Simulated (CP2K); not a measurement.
# MNDOD run of SiH3Br (SiBrH3)

Aim: the vertical ionisation energy of SiH3Br (SiBrH3) at MNDOD, from 2 runs. 

The results are computed with CP2K 2026.2.

2 further runs of the same task are left out: 2 that didn't finish.

### 1 The molecule

SiH3Br: 5 atoms, total charge 0, spin state singlet. As SMILES, `[H][Si]([H])([H])Br`. Geometry: relaxed at GFN2-xTB.

Bond lengths: Si1–Br2 2.210 Å, Si1–H3 1.454 Å, Si1–H4 1.454 Å, Si1–H5 1.453 Å. Angles: Br2–Si1–H3 105.6°, Br2–Si1–H4 105.6°, Br2–Si1–H5 105.7°, H3–Si1–H4 113.0°, H3–Si1–H5 113.0°, H4–Si1–H5 113.0°.

### 2 Energy and gradient at MNDOD

Input file molecule.inp:

```
&FORCE_EVAL
    METHOD QUICKSTEP
    &DFT
        &QS
            METHOD MNDOD
            EPS_DEFAULT 1.0E-10
            &SE
                &COULOMB
                    CUTOFF [angstrom] 50
                    RC_RANGE [angstrom] 0
                &END COULOMB
                &EXCHANGE
                    CUTOFF [angstrom] 50
                    RC_RANGE [angstrom] 0
                &END EXCHANGE
            &END SE
        &END QS
        ! isolated system
        &POISSON
            PERIODIC NONE
            POISSON_SOLVER ANALYTIC
        &END POISSON
        &SCF
            SCF_GUESS ATOMIC
            EPS_SCF 1.0E-07
            MAX_SCF 150
            ADDED_MOS 2
            &DIAGONALIZATION
                ALGORITHM STANDARD
            &END DIAGONALIZATION
            &MIXING
                METHOD DIRECT_P_MIXING
                ALPHA 0.4
            &END MIXING
        &END SCF
        &PRINT
            &MOMENTS
                PERIODIC F
                REFERENCE COM
                MAX_MOMENT 1
            &END MOMENTS
            &MO ON
                ENERGIES T
                OCCUPATION_NUMBERS T
                NDIGITS 6
                &EACH
                    QS_SCF 0
                &END EACH
                ADD_LAST NUMERIC
            &END MO
            &HIRSHFELD OFF
            &END HIRSHFELD
        &END PRINT
    &END DFT
    &SUBSYS
        &CELL
            ABC 14.1 14.4 14.6
            PERIODIC NONE
        &END CELL
        &COORD
            Si     6.704250     7.198400     6.394610
            Br     6.719080     7.176770     8.604850
            H      8.101980     7.207420     5.995590
            H      5.998020     8.412300     6.019940
            H      6.006270     5.987700     5.995150
        &END COORD
    &END SUBSYS
    ! extra output
    &PRINT
        &FORCES ON
        &END FORCES
    &END PRINT
&END FORCE_EVAL
&GLOBAL
    PROJECT molecule
    RUN_TYPE ENERGY_FORCE
    PRINT_LEVEL MEDIUM
&END GLOBAL
```

Run with:

```console
OMP_NUM_THREADS=1 cp2k.psmp -i molecule.inp > molecule.out 2>&1
```

Log:

```text
CP2K| version string:                                       CP2K version 2026.2
 CP2K| Input file name                                              molecule.inp

 GLOBAL| Basis set file name                                           BASIS_SET
 GLOBAL| Potential file name                                           POTENTIAL
 GLOBAL| Coordinate file name                                      __STD_INPUT__
 GLOBAL| Method name                                                        CP2K
 GLOBAL| Project name                                                   molecule
 GLOBAL| Run type                                                   ENERGY_FORCE
 GLOBAL| FFT library                                                       FFTW3
 GLOBAL| Diagonalization library                                       ScaLAPACK
 GLOBAL| Global print level                                               MEDIUM
 GLOBAL| Total number of message passing processes                             1
 GLOBAL| Number of threads for this process                                    1
 GLOBAL| CPU model name            Intel(R) Xeon(R) Platinum 8375C CPU @ 2.90GHz

 CELL| Volume [angstrom^3]:                                          2964.384000
 CELL| Vector a [angstrom]:      14.100     0.000     0.000   |a| =    14.100000
 CELL| Vector b [angstrom]:       0.000    14.400     0.000   |b| =    14.400000
 CELL| Vector c [angstrom]:       0.000     0.000    14.600   |c| =    14.600000
 CELL| Angle (b,c), alpha [degree]:                                    90.000000
 CELL| Angle (a,c), beta  [degree]:                                    90.000000
 CELL| Angle (a,b), gamma [degree]:                                    90.000000
 CELL| Numerically orthorhombic:                                             YES
 CELL| Periodicity                                                          NONE

 GENERATE|  Preliminary Number of Bonds generated:                             0
 GENERATE|  Achieved consistency in connectivity generation.

                                   2008 - 2015

 SEMIEMPIRICAL|                             Coulomb Integral cutoff/taper values
 SEMIEMPIRICAL| Cutoff [a.u.]                                             94.486
 SEMIEMPIRICAL| Taper  [a.u.]                                             94.486
 SEMIEMPIRICAL| Range  [a.u.]                                              0.000

 SEMIEMPIRICAL|                            Exchange Integral cutoff/taper values
 SEMIEMPIRICAL| Cutoff [a.u.]                                             94.486
 SEMIEMPIRICAL| Taper  [a.u.]                                             94.486
 SEMIEMPIRICAL| Range  [a.u.]                                              0.000

 ATOMIC KIND INFORMATION

  1. Atomic kind: Si                                    Number of atoms:       1

     Orbital Basis Set                                            Silicon_STO-6G

       Number of orbital shell sets:                                           3
       Number of orbital shells:                                               3
       Number of primitive Cartesian functions:                               18
       Number of Cartesian basis functions:                                   10
       Number of spherical basis functions:                                    9
       Norm type:                                                              2

     AE Potential information for                                        Silicon
       Gaussian exponent of the core charge distribution:               1.623245
       Electronic configuration (s p d ...):                       2   2   0   0

  2. Atomic kind: Br                                    Number of atoms:       1

     Orbital Basis Set                                            Bromine_STO-6G

       Number of orbital shell sets:                                           3
       Number of orbital shells:                                               3
       Number of primitive Cartesian functions:                               18
       Number of Cartesian basis functions:                                   10
       Number of spherical basis functions:                                    9
       Norm type:                                                              2

     AE Potential information for                                        Bromine
       Gaussian exponent of the core charge distribution:               1.538935
       Electronic configuration (s p d ...):                       2   5   0   0

  3. Atomic kind: H                                     Number of atoms:       3

     Orbital Basis Set                                           Hydrogen_STO-6G

       Number of orbital shell sets:                                           1
       Number of orbital shells:                                               1
       Number of primitive Cartesian functions:                                6
       Number of Cartesian basis functions:                                    1
       Number of spherical basis functions:                                    1
       Norm type:                                                              2

     AE Potential information for                                       Hydrogen
       Gaussian exponent of the core charge distribution:              12.500000
       Electronic configuration (s p d ...):                       1   0   0   0

 MOLECULE KIND INFORMATION

 All atoms are their own molecule, skipping detailed information

 TOTAL NUMBERS AND MAXIMUM NUMBERS

  Total number of            - Atomic kinds:                                   3
                             - Atoms:                                          5
                             - Shell sets:                                     9
                             - Shells:                                         9
                             - Primitive Cartesian functions:                 54
                             - Cartesian basis functions:                     23
                             - Spherical basis functions:                     21

  Maximum angular momentum of the orbital basis functions:                     2

 MODULE QUICKSTEP: ATOMIC COORDINATES IN ANGSTROM

   Atom Kind Element         X             Y             Z       Z(eff)     Mass
      1    1 Si   14      6.704250      7.198400      6.394610   4.0000  28.0855
      2    2 Br   35      6.719080      7.176770      8.604850   7.0000  79.9040
      3    3 H     1      8.101980      7.207420      5.995590   1.0000   1.0079
      4    3 H     1      5.998020      8.412300      6.019940   1.0000   1.0079
      5    3 H     1      6.006270      5.987700      5.995150   1.0000   1.0079

 SCF PARAMETERS         Density guess:                                    ATOMIC
                        --------------------------------------------------------
                        max_scf:                                             150
                        max_scf_history:                                       0
                        max_diis:                                              4
                        --------------------------------------------------------
                        eps_scf:                                        1.00E-07
                        eps_scf_history:                                0.00E+00
                        eps_diis:                                       1.00E-01
                        eps_eigval:                                     1.00E-05
                        --------------------------------------------------------
                        level_shift [a.u.]:                             0.000000
                        added MOs                                         2    0
                        --------------------------------------------------------
                        Mixing method:                           DIRECT_P_MIXING
                        --------------------------------------------------------
                        No outer SCF

 PW_GRID| Information for grid number                                          1
 PW_GRID| Cutoff [a.u.]                                                      1.0
 PW_GRID| spherical cutoff:                                                   NO
 PW_GRID|   Bounds   1             -6       5                Points:          12
 PW_GRID|   Bounds   2             -7       7                Points:          15
 PW_GRID|   Bounds   3             -7       7                Points:          15
 PW_GRID| Volume element (a.u.^3)   7.409         Volume (a.u.^3)     20004.6551
 PW_GRID| Grid span                                                    FULLSPACE

 POISSON| Solver                                                        ANALYTIC
 POISSON| Periodicity                                                       NONE

 Extrapolation method: initial_guess

 Number of electrons:                                                         14
 Number of occupied orbitals:                                                  7
 Number of molecular orbitals:                                                 9

 Number of orbital functions:                                                 21
 Number of independent orbital functions:                                     21

 SCF WAVEFUNCTION OPTIMIZATION

  Step     Update method      Time    Convergence         Total energy    Change
  ------------------------------------------------------------------------------
     1 P_Mix/Diag. 0.40E+00    0.0     0.76823734       -11.8510986028 -1.19E+01
     2 P_Mix/Diag. 0.40E+00    0.0     0.44957003       -12.4922853358 -6.41E-01
     3 P_Mix/Diag. 0.40E+00    0.0     0.28276573       -12.9850912382 -4.93E-01
     4 P_Mix/Diag. 0.40E+00    0.0     0.17909400       -13.3226890915 -3.38E-01
     5 P_Mix/Diag. 0.40E+00    0.0     0.11283573       -13.5416293715 -2.19E-01
     6 P_Mix/Diag. 0.40E+00    0.0     0.07095986       -13.6795078910 -1.38E-01
     7 DIIS/Diag.  0.48E-02    0.0     0.07446823       -13.7648940542 -8.54E-02
     8 DIIS/Diag.  0.80E-03    0.0     0.00221496       -13.8981995752 -1.33E-01
     9 DIIS/Diag.  0.50E-03    0.0     0.01396680       -13.8982021963 -2.62E-06
    10 DIIS/Diag.  0.42E-02    0.0     0.01206062       -13.8980385129  1.64E-04
    11 DIIS/Diag.  0.26E-03    0.0     0.00066776       -13.8982054427 -1.67E-04
    12 DIIS/Diag.  0.23E-04    0.0     0.00010768       -13.8982060517 -6.09E-07
    13 DIIS/Diag.  0.13E-04    0.0     0.00003995       -13.8982060621 -1.04E-08
    14 DIIS/Diag.  0.33E-05    0.0     0.00001382       -13.8982060630 -8.77E-10
    15 DIIS/Diag.  0.40E-06    0.0     0.00000113       -13.8982060630 -6.92E-11
    16 DIIS/Diag.  0.12E-06    0.0     0.00000015       -13.8982060630 -5.36E-13
    17 DIIS/Diag.  0.88E-07    0.0     0.00000008       -13.8982060630 -7.82E-14

  *** SCF run converged in    17 steps ***

  Core-core repulsion energy [eV]:                            377.07074391789115
  Core Hamiltonian energy [eV]:                              -584.70054701495462
  Two-electron integral energy [eV]:                         -341.11923400258030
  Electronic energy [eV]:                                    -755.26016401624474

  Total energy [eV]:                                         -378.18942009835359

  Atomic reference energy [eV]:                               377.80922352181665
  Heat of formation [kcal/mol]:                                -8.76754203340430

 MO| EIGENVALUES AND OCCUPATION NUMBERS
 MO|
 MO|  Index      Eigenvalue [a.u.]        Eigenvalue [eV]             Occupation
 MO|      1              -0.807068             -21.961447               2.000000
 MO|      2              -0.673950             -18.339102               2.000000
 MO|      3              -0.525287             -14.293783               2.000000
 MO|      4              -0.525245             -14.292646               2.000000
 MO|      5              -0.470352             -12.798925               2.000000
 MO|      6              -0.416527             -11.334288               2.000000
 MO|      7              -0.416503             -11.333634               2.000000
 MO|      8               0.006829               0.185831               0.000000
 MO|      9               0.046728               1.271538               0.000000
 MO| Sum:                                                              14.000000
 MO| E(Fermi):           -0.416503 a.u.        -11.333634 eV
 MO| Band gap:            0.423333 a.u.         11.519465 eV

 POPULATION ANALYSIS

  # Atom   Element   Kind        Atomic population                    Net charge
       1      Si        1                 3.003231                      0.996769
       2      Br        2                 7.260990                     -0.260990
       3      H         3                 1.245300                     -0.245300
       4      H         3                 1.245260                     -0.245260
       5      H         3                 1.245219                     -0.245219
 # Total charge                          14.000000                      0.000000

 SE_DIPOLE| Dipole type                                             non-periodic
 SE_DIPOLE| Moment [a.u.]           0.00566243      -0.00618143       0.68907542
 SE_DIPOLE| Moment [Debye]          0.01439246      -0.01571162       1.75145486
 SE_DIPOLE| Derivative [a.u.]       0.00000000       0.00000000       0.00000000

 ENERGY| Total FORCE_EVAL ( QS ) energy [hartree]            -13.898206063019961

 FORCES| Atomic forces [hartree/bohr]
 FORCES|   Atom     x               y               z               |f|
 FORCES|      1  2.92475209E-05  1.69031888E-04 -1.16469718E-02   1.16482350E-02
 FORCES|      2  4.83864638E-05 -1.55459337E-04  1.38428402E-02   1.38437977E-02
 FORCES|      3 -1.81465277E-02 -7.14508240E-05 -6.63506720E-04   1.81587944E-02
 FORCES|      4  9.08494548E-03 -1.56597878E-02 -9.38811758E-04   1.81286116E-02
 FORCES|      5  8.98394820E-03  1.57176661E-02 -5.93549933E-04   1.81137698E-02
 FORCES| Sum    -1.73472348E-16 -5.20417043E-17 -2.77555756E-17
 FORCES| Total atomic force                                       1.83224906E-16

 MEMORY| Estimated peak process memory [MiB]                                 187

 -------------------------------------------------------------------------------
 ----                             MULTIGRID INFO                            ----
 -------------------------------------------------------------------------------
 total grid count     :          1806              cutoff [a.u.]            1.00

 -------------------------------------------------------------------------------
 -                                                                             -
 -                                T I M I N G                                  -
 -                                                                             -
 -------------------------------------------------------------------------------
 SUBROUTINE                       CALLS  ASD         SELF TIME        TOTAL TIME
                                MAXIMUM       AVERAGE  MAXIMUM  AVERAGE  MAXIMUM
 CP2K                                 1  1.0    0.006    0.006    0.069    0.069
 qs_forces                            1  2.0    0.000    0.000    0.054    0.054
 qs_energies                          1  3.0    0.000    0.000    0.051    0.051
 scf_env_do_scf                       1  4.0    0.000    0.000    0.048    0.048
 scf_env_do_scf_inner_loop           17  5.0    0.001    0.001    0.048    0.048
 qs_scf_new_mos                      17  6.0    0.000    0.000    0.035    0.035
 calculate_dm_sparse                 17  7.0    0.000    0.000    0.019    0.019
 cp_dbcsr_plus_fm_fm_t               17  8.0    0.000    0.000    0.019    0.019
 dbcsr_multiply_generic              17  9.0    0.001    0.001    0.014    0.014
 rebuild_ks_matrix                   18  6.8    0.000    0.000    0.011    0.011
 build_se_fock_matrix                18  7.8    0.000    0.000    0.011    0.011
 qs_ks_update_qs_env                 17  6.0    0.000    0.000    0.010    0.010
 make_m2s                            34 10.0    0.000    0.000    0.008    0.008
 build_fock_matrix_coulomb           18  8.8    0.002    0.002    0.007    0.007
 qs_init_subsys                       1  2.0    0.001    0.001    0.007    0.007
 -------------------------------------------------------------------------------

 -------------------------------------------------------------------------------
```

It took 1.2 s on 1 thread of Intel Xeon Platinum 8375C at 2.90GHz (Ice Lake), shared host; peak memory 0.19 GiB.

(Part 1 of 2 ends here.)
